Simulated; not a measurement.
I need vertical energies of changing the electron count of CH5FGeOSi, SMILES FC1[O][GeH2][SiH2]1. Use the program, Python API. Level of theory (for the species named): B3LYP, def2-SVPD basis, multiplicity 1, D4 dispersion.

```json
{"atom": "F", "x (Å)": "-1.9912", "y (Å)": "-0.1672", "z (Å)": "1.0496"}
{"atom": "C", "x (Å)": "-0.6738", "y (Å)": "0.0608", "z (Å)": "1.0336"}
{"atom": "O", "x (Å)": "-0.0434", "y (Å)": "-1.1877", "z (Å)": "0.8992"}
{"atom": "Ge", "x (Å)": "0.9466", "y (Å)": "-0.9494", "z (Å)": "-0.6435"}
{"atom": "Si", "x (Å)": "-0.1440", "y (Å)": "1.0121", "z (Å)": "-0.5104"}
{"atom": "H", "x (Å)": "-0.3452", "y (Å)": "0.5982", "z (Å)": "1.9589"}
{"atom": "H", "x (Å)": "2.4317", "y (Å)": "-0.8871", "z (Å)": "-0.4149"}
{"atom": "H", "x (Å)": "0.3429", "y (Å)": "-1.8534", "z (Å)": "-1.7648"}
{"atom": "H", "x (Å)": "-1.2235", "y (Å)": "1.2000", "z (Å)": "-1.4333"}
{"atom": "H", "x (Å)": "0.7831", "y (Å)": "2.1225", "z (Å)": "-0.1713"}
```

`run_ip.py`:
```python
import dft as az

BASIS = 'def2-SVPD'
XC = 'B3LYP'
DISPERSION = 'd4'


def single_point(molecule, charge=0, unpaired=0):
    calc = (
        molecule.calculation()
        .basis(gaussian=BASIS)
        .functional(XC, dispersion=DISPERSION)
    )
    if charge:
        calc = calc.charge(charge)
    if unpaired:
        calc = calc.spin('collinear', total=unpaired)
    return calc.run(threads=1, backend='cpu').report['free_energy_ev']


def main() -> None:
    geometry_ang = [
        ('F', (-1.9912, -0.1672, 1.0496)),
        ('C', (-0.6738, 0.0608, 1.0336)),
        ('O', (-0.0434, -1.1877, 0.8992)),
        ('Ge', (0.9466, -0.9494, -0.6435)),
        ('Si', (-0.144, 1.0121, -0.5104)),
        ('H', (-0.3452, 0.5982, 1.9589)),
        ('H', (2.4317, -0.8871, -0.4149)),
        ('H', (0.3429, -1.8534, -1.7648)),
        ('H', (-1.2235, 1.2, -1.4333)),
        ('H', (0.7831, 2.1225, -0.1713)),
    ]
    ch5fgeosi = az.Crystal.molecule()
    for symbol, xyz in geometry_ang:
        ch5fgeosi = ch5fgeosi.atom(symbol, xyz)

    parent = single_point(ch5fgeosi, 0, 0)
    cation = single_point(ch5fgeosi, 1, 1)
    print(f'E(N)   = {parent:.5f} eV')
    print(f'E(N-1) = {cation:.5f} eV  (1 unpaired)')
    print(f'vertical ionisation energy {cation - parent:.3f} eV')
    anion = single_point(ch5fgeosi, -1, 1)
    print(f'E(N+1) = {anion:.5f} eV  (1 unpaired)')
    print(f'vertical electron affinity {parent - anion:.3f} eV' + ('' if anion < parent else ' (unbound in this basis)'))
    print(f'fundamental gap IP - EA = {cation + anion - 2 * parent:.3f} eV')


if __name__ == '__main__':
    main()
```

Output of `python run_ip.py`:
```text
E(N)   = -70265.70475 eV
E(N-1) = -70256.20751 eV  (1 unpaired)
vertical ionisation energy 9.497 eV
E(N+1) = -70265.07491 eV  (1 unpaired)
vertical electron affinity -0.630 eV (unbound in this basis)
fundamental gap IP - EA = 10.127 eV
```

At this unrelaxed geometry removing an electron costs 9.50 eV and an added one is unbound in this basis (by 0.63 eV).

Total energies depend on the basis set; only differences at equal settings carry meaning. The geometry is a force-field or estimated start, not a minimum of this method, and the basis set is short of its limit. All parts are taken at fixed geometry, without zero-point energy. At an unrelaxed start these energies can be a whole eV from those at the minimum, and a small affinity can change sign. b3lyp holds the VWN-RPA fit, as in Gaussian; the form of ORCA and Turbomole is b3lyp5. A negative electron affinity means that the anion is unbound here; its size hangs on the basis and tends to about zero as the basis grows, and so does its part in any gap built on it. Run time: 99 s on 1 thread of Arm Neoverse V2, on a shared host, peak memory 0.76 GiB.
